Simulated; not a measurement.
# Ba2Hg: a Hg atom hops into a vacancy

One Hg atom is taken out of a 2×2×2 supercell of Ba2Hg. How high is the barrier for its neighbour Hg18, 4.19 Å away, to move into the hole? The program relaxes both ends, then the band.

Method: DFT PBE, plane waves, PAW, scalar-relativistic, no spin polarisation.

### 1 The starting structure

The cell holds 23 atoms (Ba16Hg7): a = 8.389 Å, b = 8.389 Å, c = 16.288 Å, α = 75.08°, β = 75.08°, γ = 90.00°.

The empty site lies at (-2.10, 6.30, -7.61) Å, and Hg18 starts at (2.09, 6.28, -7.57) Å. All atoms were shaken by about 0.02 Å to break the symmetry.

Its coordinates follow in the input file.

### 2 Nudged elastic band

crystal.atoms is the first end and neb.final_atoms the second, which differs in Hg18 alone.

input.yaml

```yaml
crystal:
  lattice:
    - [0.0, 8.388594, -2.8e-07]
    - [8.388594, 0.0, -2.8e-07]
    - [4.1942965, 4.1942965, -15.16937428]
  atoms:
    - { symbol: Ba, position: [0.19036034, 0.18522408, 0.13038071] }
    - { symbol: Ba, position: [0.31506143, 0.31637782, 0.37038213] }
    - { symbol: Hg, position: [0.00294586, -0.00104291, -0.00060556] }
    - { symbol: Ba, position: [0.18397389, 0.18583383, 0.62849021] }
    - { symbol: Ba, position: [0.30995327, 0.31056333, 0.87037037] }
    - { symbol: Hg, position: [-0.00417774, -0.00428445, 0.49996884] }
    - { symbol: Ba, position: [0.17800216, 0.68771482, 0.12833111] }
    - { symbol: Ba, position: [0.31564842, 0.8164691, 0.36945875] }
    - { symbol: Hg, position: [-0.00181069, 0.5028178, -0.00062819] }
    - { symbol: Ba, position: [0.18642726, 0.68512718, 0.62964091] }
    - { symbol: Ba, position: [0.31360682, 0.81283924, 0.87108116] }
    - { symbol: Hg, position: [-0.00175382, 0.49996881, 0.50027094] }
    - { symbol: Ba, position: [0.68730337, 0.184009, 0.1310563] }
    - { symbol: Ba, position: [0.81491853, 0.31218445, 0.3702771] }
    - { symbol: Hg, position: [0.49762688, 0.00119048, -0.00014562] }
    - { symbol: Ba, position: [0.68419676, 0.18544797, 0.62858681] }
    - { symbol: Ba, position: [0.8128645, 0.31290382, 0.86993129] }
    - { symbol: Hg, position: [0.49953066, -0.00076094, 0.49881258] }
    - { symbol: Ba, position: [0.68380249, 0.68461069, 0.1320962] }
    - { symbol: Ba, position: [0.81380422, 0.81229949, 0.3698119] }
    - { symbol: Hg, position: [0.49847849, 0.49736828, 0.00014673] }
    - { symbol: Ba, position: [0.68514798, 0.68563597, 0.62972279] }
    - { symbol: Ba, position: [0.81694937, 0.8138038, 0.86971398] }
kpoints:
  mp_grid: { grid: [2, 2, 1] }
magnetization:
  spin_polarized: false
scf:
  occupations: { method: cold, width: 0.15 }
hamiltonian:
  pseudopotentials: { kind: paw }
  xc: pbe
basis:
  ecutwfc: 420
neb:
  images: 5
  relax_end_points: true
  climbing: true
  f_tol: 0.1
  max_iterations: 40
  order_check: false
  final_atoms:
    - { symbol: Ba, position: [0.19036034, 0.18522408, 0.13038071] }
    - { symbol: Ba, position: [0.31506143, 0.31637782, 0.37038213] }
    - { symbol: Hg, position: [0.00294586, -0.00104291, -0.00060556] }
    - { symbol: Ba, position: [0.18397389, 0.18583383, 0.62849021] }
    - { symbol: Ba, position: [0.30995327, 0.31056333, 0.87037037] }
    - { symbol: Hg, position: [-0.00417774, -0.00428445, 0.49996884] }
    - { symbol: Ba, position: [0.17800216, 0.68771482, 0.12833111] }
    - { symbol: Ba, position: [0.31564842, 0.8164691, 0.36945875] }
    - { symbol: Hg, position: [-0.00181069, 0.5028178, -0.00062819] }
    - { symbol: Ba, position: [0.18642726, 0.68512718, 0.62964091] }
    - { symbol: Ba, position: [0.31360682, 0.81283924, 0.87108116] }
    - { symbol: Hg, position: [-0.00175382, 0.49996881, 0.50027094] }
    - { symbol: Ba, position: [0.68730337, 0.184009, 0.1310563] }
    - { symbol: Ba, position: [0.81491853, 0.31218445, 0.3702771] }
    - { symbol: Hg, position: [0.49762688, 0.00119048, -0.00014562] }
    - { symbol: Ba, position: [0.68419676, 0.18544797, 0.62858681] }
    - { symbol: Ba, position: [0.8128645, 0.31290382, 0.86993129] }
    - { symbol: Hg, position: [0.50040141, -0.50157557, 0.50160924] }
    - { symbol: Ba, position: [0.68380249, 0.68461069, 0.1320962] }
    - { symbol: Ba, position: [0.81380422, 0.81229949, 0.3698119] }
    - { symbol: Hg, position: [0.49847849, 0.49736828, 0.00014673] }
    - { symbol: Ba, position: [0.68514798, 0.68563597, 0.62972279] }
    - { symbol: Ba, position: [0.81694937, 0.8138038, 0.86971398] }
```

Launch:

```console
> dft run input.yaml --threads 4 --pin off --max-ram 8192MiB --backend cpu --events-out ev --progress --plain --runs-dir out
```

Log, shortened:

```text
Warning: neb: disabling space-group detection — the band's intermediate images generally break the endpoint symmetry, so no spatial operation reduces the k-mesh or symmetrises the density, except that a semilocal band can use its path's symmetry ahead of convergence; time reversal is [...]
Warning: RAYON_NUM_THREADS=4 ignored (pool sized by the plan → 4); use --threads N
[...]
Pseudopotentials: kind: paw
Pseudopotential: Ba, paw, valence charge 10, recommended cutoff 420 eV (normal), Ba.paw
Pseudopotential: Hg, paw, valence charge 20, recommended cutoff 420 eV (normal), Hg.paw
Functional definition: PBE
[...]
parallel-image band execution: 2 concurrent image workers
NEB image 0
Crystal: 23 atoms, lattice volume = 1067.446 Å³
Basis set: ecut = 420 eV, 20803 PW (Γ), exchange–correlation on 120×120×240 points (8 copies of the dense FFT grid, shifted against one another)
Bands: 180, of which v1, the nominal top of the filled ones, is band 150 counted from 1 (149 counted from 0)
Symmetry: 1 space group operations
k-points: 4
[...]
SCF iter   1: F=—  HF=-191894.372718 eV  |F-HF|=—  |Δ(HF+E_count)|=         —  Δρ=2.65e-3  dr2=5.38e-1  ethr=1.77e-3  ⟨swp⟩=14.5  Hψ=4281  notcnv=0
[...]
NSCF: frozen V_eff on 4 k-points
NEB image 6
[...]
NSCF: frozen V_eff on 4 k-points
NEB end point (image 0): max|allowed force component| = 1.654e-1 eV/Å (the criterion of neb.relax_end_points is 2.000e-2)
NEB end point (image 6): max|allowed force component| = 1.400e-1 eV/Å (the criterion of neb.relax_end_points is 2.000e-2)
NEB image 0, for its relaxation
[...]
NEB image 0, for its relaxation
[...]
NEB image 0, for its relaxation
[...]
NEB image 0, for its relaxation
SCF iter   1: F=—  HF=-191894.409888 eV  |F-HF|=—  |Δ(HF+E_count)|=         —  Δρ=3.07e-3  dr2=2.59e-1  ethr=1.13e-3  ⟨swp⟩=6.5  Hψ=2041  notcnv=0  defer=22
```

### 3 More of the same log

The log, continued, shortened:

```text
[...]
SCF iter   2: F=—  HF=-191894.367773 eV  |F-HF|=—  |Δ(HF+E_count)|=   4.21e-2  S|Δr|=    0.00e0  Δρ=1.59e-3  dr2=8.25e-2  ethr=8.65e-5  ⟨swp⟩=2.0  Hψ=987  notcnv=0  defer=22
[...]
NEB image 0, for its relaxation
[...]
NEB image 0
[...]
NSCF: frozen V_eff on 4 k-points
NEB end point (image 0): relaxed in 34 SCF iterations, 0.040356 eV lower, largest move of an atom 0.076 Å; not tested for a saddle point
NEB image 6, for its relaxation
[...]
NEB image 6, for its relaxation
[...]
NEB image 6, for its relaxation
[...]
NEB image 6, for its relaxation
[...]
NEB image 6, for its relaxation
[...]
NEB image 6
[...]
NSCF: frozen V_eff on 4 k-points
NEB end point (image 6): relaxed in 37 SCF iterations, 0.039232 eV lower, largest move of an atom 0.089 Å; not tested for a saddle point
NEB image 1
[...]
SCF iter   9: F=-191893.961963 eV  HF=-191893.961963 eV  |F-HF|=1.85e-8  |Δ(HF+E_count)|=   5.70e-9  S|Δr|=    0.00e0  Δρ=1.42e-6  dr2=3.72e-8  ethr=3.33e-11  ⟨swp⟩=5.2  Hψ=3159  notcnv=0
[...]
NEB image 2
```

### 4 The log goes on

The log, continued, shortened:

```text
SCF iter   1: F=—  HF=-191892.932210 eV  |F-HF|=—  |Δ(HF+E_count)|=         —  Δρ=2.72e-3  dr2=6.51e-1  ethr=1.77e-3  ⟨swp⟩=14.2  Hψ=4309  notcnv=0
[...]
NEB image 3
[...]
NEB image 4
[...]
NEB image 5
[...]
SCF iter   9: F=-191893.962632 eV  HF=-191893.962632 eV  |F-HF|=8.21e-9  |Δ(HF+E_count)|=  1.46e-10  S|Δr|=    0.00e0  Δρ=9.93e-7  dr2=2.63e-8  ethr=3.33e-11  ⟨swp⟩=5.5  Hψ=3155  notcnv=0
[...]
NEB iter   1: max|band force component| = 1.308e0 eV/Å  barrier→ = 2.1976 eV  barrier← = 2.1972 eV  Δτ_max = 0.2000 Å  (67 SCF iters)
[...]
NEB iter   4: max|band force component| = 2.507e-2 eV/Å  barrier→ = 1.3008 eV  barrier← = 1.3004 eV  CI = image 3  Δτ_max = 0.0401 Å  (41 SCF iters)
[...]
NEB iter   5: max|band force component| = 5.758e-2 eV/Å  barrier→ = 1.3008 eV  barrier← = 1.3005 eV  CI = image 3  Δτ_max = 0.0000 Å  (8 SCF iters)
SCF converged after 8 iterations
[...]
    - { symbol: Ba, position: [0.6827890989017934, 0.18202462338969733, 0.13290727498770666] }
    - { symbol: Ba, position: [0.8214719391428301, 0.3193559995343208, 0.36521676851378576] }
    - { symbol: Hg, position: [0.4937782192000736, -0.0013709037481002095, 0.004066465874594214] }
    - { symbol: Ba, position: [0.6847262580479336, 0.18763146567844907, 0.6313065049271694] }
    - { symbol: Ba, position: [0.8114822050235395, 0.3048817261311832, 0.8730736194500519] }
    - { symbol: Hg, position: [0.49990518036455805, -0.250146357607025, 0.4991209509169171] }
    - { symbol: Ba, position: [0.683510964110446, 0.6808353775812531, 0.13304670718813877] }
    - { symbol: Ba, position: [0.8472223626876774, 0.8264781007225874, 0.35242454915047494] }
    - { symbol: Hg, position: [0.5038480549836499, 0.49912347208807734, -0.002194231359696166] }
    - { symbol: Ba, position: [0.7012586556226434, 0.6805300045272866, 0.6469849344410904] }
    - { symbol: Ba, position: [0.812704150887742, 0.8138358339969758, 0.8747649508814813] }
```

Run time: 11 min. Hardware: 4 threads of Arm Neoverse V1, shared host; peak memory 5.5 GiB.

### 5 The band, image by image

The 5 inner images lie between the fixed ends 0 and 6. Energy is taken from image 0, and the path length is the program's own coordinate along the band.

| image | path (Å) | energy (eV) | Hg18 x y z (Å) | band force (eV/Å) |
| --- | --- | --- | --- | --- |
| 0 | 0.000 | 0.0000 | 2.09 6.28 -7.58 | - |
| 1 | 0.738 | 0.2757 | 1.43 6.29 -7.58 | 0.015 |
| 2 | 1.476 | 0.9234 | 0.73 6.29 -7.58 | 0.054 |
| 3* | 2.228 | 1.3008 | 0.00 6.29 -7.57 | 0.034 |
| 4 | 2.981 | 0.9233 | -0.74 6.28 -7.59 | 0.058 |
| 5 | 3.719 | 0.2753 | -1.44 6.28 -7.59 | 0.015 |
| 6 | 4.458 | 0.0004 | -2.10 6.28 -7.58 | - |

The star marks the climbing image.

image, energy (eV) and a bar:
```
        0      0.000 
        1      0.276 ######
        2      0.923 #####################
        3      1.301 ##############################
        4      0.923 #####################
        5      0.275 ######
        6      0.000
```

How the highest energy settled:

| iteration | highest image above image 0 (eV) | largest band force (eV/Å) |
| --- | --- | --- |
| 1 | 2.1976 | 1.308 |
| 2 | 1.4025 | 0.356 |
| 3 | 1.3218 | 0.135 |
| 4 | 1.3008 | 0.025 |
| 5 | 1.3008 | 0.058 |

The band as a trajectory file:

```xyz
23
Lattice="0.000 8.389 0.000 8.389 0.000 0.000 4.194 4.194 -15.169" Properties=species:S:1:pos:R:3 pbc="T T T" image=0 dE=0.0000
Ba    2.111    2.108   -1.979
Ba    4.182    4.184   -5.610
Hg   -0.005   -0.007    0.002
Ba    4.163    4.159   -9.595
Ba    6.294    6.295  -13.171
Hg    2.091    2.091   -7.588
Ba    6.318    2.085   -2.000
Ba    8.419    4.169   -5.600
Hg    4.190   -0.008    0.001
Ba    8.390    4.159   -9.561
Ba   10.485    6.254  -13.165
Hg    6.286    2.090   -7.582
Ba    2.088    6.316   -2.002
Ba    4.169    8.417   -5.601
Hg   -0.005    4.188    0.002
Ba    4.164    8.389   -9.560
Ba    6.255   10.486  -13.164
Hg    2.092    6.284   -7.580
Ba    6.279    6.276   -1.993
Ba    8.398    8.400   -5.575
Hg    4.188    4.189    0.004
Ba    8.398    8.396   -9.563
Ba   10.460   10.460  -13.185
23
Lattice="0.000 8.389 0.000 8.389 0.000 0.000 4.194 4.194 -15.169" Properties=species:S:1:pos:R:3 pbc="T T T" image=1 dE=0.2757
Ba    2.172    2.106   -1.956
Ba    4.126    4.188   -5.605
Hg    0.045    0.002   -0.009
Ba    4.113    4.162   -9.590
Ba    6.335    6.290  -13.174
Hg    2.078    2.093   -7.585
Ba    6.330    2.084   -1.953
Ba    8.329    4.086   -5.509
Hg    4.230   -0.012    0.017
Ba    8.318    4.090   -9.651
Ba   10.534    6.268  -13.154
Hg    6.211    2.080   -7.590
Ba    2.125    6.303   -2.009
Ba    4.131    8.408   -5.595
Hg    0.043    4.177   -0.022
Ba    4.128    8.374   -9.566
Ba    6.264   10.479  -13.199
Hg    1.430    6.291   -7.583
Ba    6.319    6.280   -1.990
Ba    8.347    8.480   -5.489
Hg    4.232    4.197    0.034
Ba    8.349    8.486   -9.680
Ba   10.524   10.472  -13.214
23
Lattice="0.000 8.389 0.000 8.389 0.000 0.000 4.194 4.194 -15.169" Properties=species:S:1:pos:R:3 pbc="T T T" image=2 dE=0.9234
Ba    2.167    2.104   -1.943
Ba    4.150    4.178   -5.585
Hg    0.028    0.009   -0.013
Ba    4.141    4.155   -9.599
Ba    6.320    6.286  -13.171
Hg    2.104    2.097   -7.583
Ba    6.303    2.084   -1.929
Ba    8.333    4.012   -5.413
Hg    4.208   -0.019    0.024
Ba    8.327    4.016   -9.745
Ba   10.518    6.277  -13.155
Hg    6.218    2.078   -7.595
Ba    2.105    6.292   -2.005
Ba    4.166    8.414   -5.582
Hg    0.027    4.168   -0.028
Ba    4.171    8.387   -9.590
Ba    6.241   10.472  -13.215
Hg    0.726    6.290   -7.584
Ba    6.301    6.285   -1.990
Ba    8.366    8.555   -5.408
Hg    4.210    4.205    0.040
Ba    8.371    8.561   -9.778
Ba   10.513   10.481  -13.232
23
Lattice="0.000 8.389 0.000 8.389 0.000 0.000 4.194 4.194 -15.169" Properties=species:S:1:pos:R:3 pbc="T T T" image=3 dE=1.3008
Ba    2.160    2.100   -1.954
Ba    4.162    4.176   -5.547
Hg    0.009    0.018   -0.048
Ba    4.161    4.148   -9.584
Ba    6.294    6.284  -13.186
Hg    2.136    2.106   -7.555
Ba    6.269    2.083   -1.929
Ba    8.350    3.980   -5.326
Hg    4.174   -0.032    0.020
Ba    8.350    3.983   -9.791
Ba   10.496    6.278  -13.184
Hg    6.242    2.075   -7.579
Ba    2.084    6.285   -2.016
Ba    4.211    8.423   -5.540
Hg    0.006    4.159   -0.062
Ba    4.222    8.392   -9.577
Ba    6.219   10.469  -13.244
Hg   -0.005    6.287   -7.571
Ba    6.269    6.292   -2.018
Ba    8.411    8.585   -5.346
Hg    4.178    4.217    0.033
Ba    8.422    8.596   -9.814
Ba   10.496   10.486  -13.270
23
Lattice="0.000 8.389 0.000 8.389 0.000 0.000 4.194 4.194 -15.169" Properties=species:S:1:pos:R:3 pbc="T T T" image=4 dE=0.9233
Ba    2.138    2.099   -1.945
Ba    4.212    4.183   -5.588
Hg   -0.023    0.007   -0.014
Ba    4.204    4.154   -9.596
Ba    6.274    6.278  -13.154
Hg    2.158    2.103   -7.582
Ba    6.255    2.089   -1.927
Ba    8.400    4.010   -5.397
Hg    4.156   -0.022    0.023
Ba    8.393    4.016   -9.767
Ba   10.467    6.285  -13.168
Hg    6.272    2.084   -7.596
Ba    2.059    6.284   -1.987
Ba    4.230    8.413   -5.580
Hg   -0.025    4.171   -0.030
Ba    4.233    8.392   -9.593
Ba    6.211   10.466  -13.216
Hg   -0.739    6.281   -7.589
Ba    6.250    6.294   -2.003
Ba    8.433    8.556   -5.429
Hg    4.157    4.208    0.038
Ba    8.437    8.558   -9.762
Ba   10.466   10.487  -13.231
23
Lattice="0.000 8.389 0.000 8.389 0.000 0.000 4.194 4.194 -15.169" Properties=species:S:1:pos:R:3 pbc="T T T" image=5 dE=0.2753
Ba    2.114    2.091   -1.963
Ba    4.254    4.195   -5.608
Hg   -0.045    0.000   -0.009
Ba    4.240    4.162   -9.579
Ba    6.254    6.268  -13.152
Hg    2.166    2.101   -7.584
Ba    6.243    2.098   -1.947
Ba    8.422    4.085   -5.494
Hg    4.139   -0.014    0.018
Ba    8.414    4.089   -9.685
Ba   10.449    6.290  -13.171
Hg    6.299    2.088   -7.592
Ba    2.044    6.280   -1.987
Ba    4.259    8.406   -5.586
Hg   -0.048    4.179   -0.025
Ba    4.256    8.383   -9.570
Ba    6.207   10.464  -13.205
Hg   -1.443    6.279   -7.589
Ba    6.233    6.303   -2.007
Ba    8.443    8.482   -5.520
Hg    4.141    4.199    0.030
Ba    8.441    8.483   -9.664
Ba   10.438   10.486  -13.209
23
Lattice="0.000 8.389 0.000 8.389 0.000 0.000 4.194 4.194 -15.169" Properties=species:S:1:pos:R:3 pbc="T T T" image=6 dE=0.0004
Ba    2.126    2.087   -2.003
Ba    4.227    4.168   -5.606
Hg   -0.005   -0.004    0.001
Ba    4.201    4.155   -9.566
Ba    6.293    6.257  -13.166
Hg    2.091    2.090   -7.582
Ba    6.308    2.116   -1.976
Ba    8.378    4.180   -5.610
Hg    4.190   -0.006    0.001
Ba    8.357    4.161   -9.598
Ba   10.488    6.295  -13.168
Hg    6.286    2.090   -7.589
Ba    2.086    6.279   -2.000
Ba    4.210    8.404   -5.574
Hg   -0.003    4.190    0.002
Ba    4.199    8.391   -9.561
Ba    6.265   10.458  -13.191
Hg   -2.104    6.284   -7.584
Ba    6.281    6.316   -2.003
Ba    8.364    8.419   -5.601
Hg    4.189    4.190   -0.003
Ba    8.350    8.398   -9.563
Ba   10.447   10.485  -13.167
```

### 6 Outcome

| quantity | value |
| --- | --- |
| relaxation of the ends | 0.040 eV lower, moves up to 0.08 Å; 0.039 eV lower, moves up to 0.09 Å |
| barrier forwards | 1.30 eV |
| barrier backwards | 1.30 eV |
| second end relative to first | 0.000 eV |
| highest image | 3 of 0 to 6, climbing |
| band iterations | 5 |

What this shows: The barrier from the first end is 1.30 eV, 50 times kT at 300 K, which at an assumed attempt frequency of 10^13 s⁻¹ means a rate near 10^-9 s⁻¹. The ends differ by 1 meV at most. The input switches the test of curvatures off, so the top was not shown to be a first-order saddle. In 23 atoms the vacancy feels its images, and neither cell size nor mesh was tested.
